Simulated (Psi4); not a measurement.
# GeH3O2F (SMILES [OH][GeH]([OH])[F]): B3LYP/def2-SVP

Aim: the vertical singlet–triplet gap of GeH3O2F at B3LYP/def2-SVP, from 2 runs. 

The results are computed with Psi4 1.11.

2 further runs of the same task are left out: 2 set aside as unsound or not needed. Runs told in other sessions of the task aren't counted.

## Step 1: The structure to begin with

GeH3O2F has 7 atoms, charge 0, and is taken as a singlet. As SMILES, `[OH][GeH]([OH])[F]`. The shape is that of a PBE0-D4/def2-TZVP optimisation. This is one conformer, not always the lowest.

Bond lengths: O1–Ge2 1.758 Å, Ge2–O3 1.748 Å, Ge2–F4 1.736 Å, O1–H5 0.961 Å, Ge2–H6 1.522 Å, O3–H7 0.961 Å. Angles: O1–Ge2–O3 108.4°, O1–Ge2–F4 104.7°, O3–Ge2–F4 110.1°, O1–Ge2–H6 116.0°, O3–Ge2–H6 108.9°, F4–Ge2–H6 108.5°, Ge2–O1–H5 112.4°, Ge2–O3–H7 112.8°.

## Step 2: Energy and forces at B3LYP/def2-SVP

Contents of job.inp:

```
memory 2200 mb

molecule {
  0 1
  O     -0.352900     1.140300    -0.859300
  Ge    -0.107500    -0.026800     0.432400
  O      1.518200    -0.656000     0.307600
  F     -1.260300    -1.284500     0.113200
  H     -1.209200     1.041800    -1.283900
  H     -0.331400     0.485800     1.847500
  H      1.804400    -0.768700    -0.603100
  symmetry c1
}

set {
  reference rks
  puream true
  e_convergence 1e-09
  d_convergence 1e-08
  scf_type pk
  dft_radial_points 99
  dft_spherical_points 590
}

e_tot, wfn = gradient('b3lyp/def2-SVP', return_wfn=True)
oeprop(wfn, 'WIBERG_LOWDIN_INDICES', 'MULLIKEN_CHARGES', 'LOWDIN_CHARGES')
```

Command:

```
$ psi4 -i job.inp -o job.out -n 1
```

job.out:

```text
[...]
  Running in c1 symmetry.
[...]
  Nuclear repulsion =  327.327915065786726
[...]
  Multiplicity = 1
[...]
  Nalpha       = 30
  Nbeta        = 30
[...]
    Number of basis functions: 89
[...]
   @RKS iter   1: -2327.49194553920324   -2.31966e+00   2.70241e-02 ADIIS/DIIS
[...]
   @RKS iter  12: -2328.76544198846295   -4.54747e-13   1.82692e-09 DIIS
[...]
  @RKS Final Energy: -2328.76544198846295
   => Energetics <=
    Nuclear Repulsion Energy =            327.3279150657867262
    One-Electron Energy =               -3895.0925487788545070
    Two-Electron Energy =                1325.9804537095558317
    DFT Exchange-Correlation Energy =     -86.9812619849514022
    Empirical Dispersion Energy =           0.0000000000000000
    VV10 Nonlocal Energy =                  0.0000000000000000
    Total Energy =                      -2328.7654419884634081
[...]
 Multipole Moments:
 ------------------------------------------------------------------------------------
     Multipole            Electronic (a.u.)      Nuclear  (a.u.)        Total (a.u.)
 ------------------------------------------------------------------------------------
 L = 1.  Multiply by 2.5417464519 to convert [e a0] to [Debye]
 Dipole X            :         -1.8627109            1.6887256           -0.1739854
 Dipole Y            :         -0.8046756            1.1295519            0.3248764
 Dipole Z            :          2.4233520           -2.7204787           -0.2971267
 Magnitude           :                                                    0.4733918
[...]
  -Total Gradient:
     Atom            X                  Y                   Z
    ------   -----------------  -----------------  -----------------
       1       -0.004538809319    -0.004257710311     0.001466476457
       2        0.000306795673    -0.002229345320    -0.005516328513
       3       -0.003441650832     0.001143384955    -0.005445484107
       4        0.004193762142     0.004547013590     0.001351186078
       5        0.005914558606     0.000170430956     0.003379001924
       6       -0.000127874776    -0.000333185353    -0.001122667939
       7       -0.002350880099     0.001008350085     0.005898010280
[...]
  Mulliken Charges: (a.u.)
   Center  Symbol    Alpha    Beta     Spin     Total
       1     O     4.21146  4.21146  0.00000 -0.42293
       2    GE    15.53403 15.53403  0.00000  0.93195
       3     O     4.20430  4.20430  0.00000 -0.40861
       4     F     4.69544  4.69544  0.00000 -0.39088
       5     H     0.40427  0.40427  0.00000  0.19147
       6     H     0.54846  0.54846  0.00000 -0.09693
       7     H     0.40204  0.40204  0.00000  0.19593
   Total alpha = 30.00000, Total beta = 30.00000, Total charge =  0.00000
  Lowdin Charges: (a.u.)
[...]
```

Run time: 19 s. Hardware: 1 thread of Intel Xeon Platinum 8488C (Sapphire Rapids), shared host; peak memory 1.1 GiB.

## Step 3: The triplet, same level

Contents of calc.py:

```python
import psi4

psi4.set_memory('2200 MB')
psi4.set_num_threads(1)
psi4.core.set_output_file('fgeh3o2.out', False)

mol = psi4.geometry("""
0 3
O     -0.352900     1.140300    -0.859300
Ge    -0.107500    -0.026800     0.432400
O      1.518200    -0.656000     0.307600
F     -1.260300    -1.284500     0.113200
H     -1.209200     1.041800    -1.283900
H     -0.331400     0.485800     1.847500
H      1.804400    -0.768700    -0.603100
symmetry c1
""")

psi4.set_options({
    'reference': 'uks',
    'puream': True,
    'e_convergence': 1e-09,
    'd_convergence': 1e-08,
    'scf_type': 'pk',
    'dft_radial_points': 99,
    'dft_spherical_points': 590,
    'maxiter': 100,
})

result, w = psi4.gradient("b3lyp/def2-SVP", return_wfn=True)
print('gradient / Eh bohr^-1')
print(result.np.round(6))
print(f'energy = {w.energy():.10f} Eh')
```

Command:

```
$ python calc.py
```

fgeh3o2.out:

```text
[...]
  Running in c1 symmetry.
[...]
  Nuclear repulsion =  327.327915065786726
[...]
  Multiplicity = 3
[...]
  Nalpha       = 31
  Nbeta        = 29
[...]
    Number of basis functions: 89
[...]
   @UKS iter   1: -2327.14343188586327   -1.97115e+00   2.72978e-02 DIIS/ADIIS
[...]
   @UKS iter  24: -2328.49784050872813   -5.91172e-12   6.12364e-09 DIIS
[...]
   @S^2 Observed:                2.008847771E+00
[...]
  @UKS Final Energy: -2328.49784050872813
   => Energetics <=
    Nuclear Repulsion Energy =            327.3279150657867262
    One-Electron Energy =               -3893.9477149828262554
    Two-Electron Energy =                1325.0466950313962116
    DFT Exchange-Correlation Energy =     -86.9247356230847998
    Empirical Dispersion Energy =           0.0000000000000000
    VV10 Nonlocal Energy =                  0.0000000000000000
    Total Energy =                      -2328.4978405087281317
  UHF NO Occupations:
  HONO-2 :   29  A 1.9971378
  HONO-1 :   30  A 1.0000000
[...]
 Multipole Moments:
 ------------------------------------------------------------------------------------
     Multipole            Electronic (a.u.)      Nuclear  (a.u.)        Total (a.u.)
 ------------------------------------------------------------------------------------
 L = 1.  Multiply by 2.5417464519 to convert [e a0] to [Debye]
 Dipole X            :         -1.4769742            1.6887256            0.2117513
 Dipole Y            :         -0.6876668            1.1295519            0.4418852
 Dipole Z            :          2.4318989           -2.7204787           -0.2885798
 Magnitude           :                                                    0.5686646
[...]
  -Total Gradient:
     Atom            X                  Y                   Z
    ------   -----------------  -----------------  -----------------
       1       -0.039357435943    -0.074977191494     0.039173555895
       2        0.010556793011     0.033751704136    -0.026137176803
       3       -0.042279599252     0.020382507600    -0.017113154939
       4        0.014836275920     0.021878035992    -0.004452813964
       5        0.056761868462     0.003737138855     0.036575369709
       6        0.003675945663    -0.006744392243    -0.042011669772
       7       -0.004235474142     0.002021667445     0.013974851592
[...]
```

Standard output:

```text
gradient / Eh bohr^-1
[[-0.039357 -0.074977  0.039174]
 [ 0.010557  0.033752 -0.026137]
 [-0.04228   0.020383 -0.017113]
 [ 0.014836  0.021878 -0.004453]
 [ 0.056762  0.003737  0.036575]
 [ 0.003676 -0.006744 -0.042012]
 [-0.004235  0.002022  0.013975]]
energy = -2328.4978405087 Eh
```

Run time: 41 s. Hardware: 1 thread of Intel Xeon Platinum 8488C (Sapphire Rapids), shared host; peak memory 1.1 GiB.

## Step 4: What came out

At B3LYP/def2-SVP:

| quantity | value |
| --- | --- |
| singlet: total energy | -2328.76544 Eh |
| singlet: dipole moment | 1.20 D |
| singlet: HOMO energy | -8.83 eV |
| singlet: LUMO energy | 0.11 eV |
| singlet: HOMO–LUMO gap | 8.95 eV |
| singlet: largest force on an atom | 0.350 eV/Å |
| triplet: total energy | -2328.49784 Eh |
| triplet: dipole moment | 1.45 D |
| triplet: HOMO energy (highest over α and β) | -2.07 eV |
| triplet: ⟨S²⟩ | 2.009 |
| triplet: largest force on an atom | 4.798 eV/Å |
| vertical energy of the triplet above the singlet | 7.282 eV |

What this shows: At this shape the triplet lies 7.28 eV (703 kJ/mol) above the singlet. The largest force (singlet) is 0.35 eV/Å: the shape isn't a stationary point for this species at this level. Mulliken charges (singlet) run from -0.42 on O1 to +0.93 on Ge2; they depend strongly on the basis.
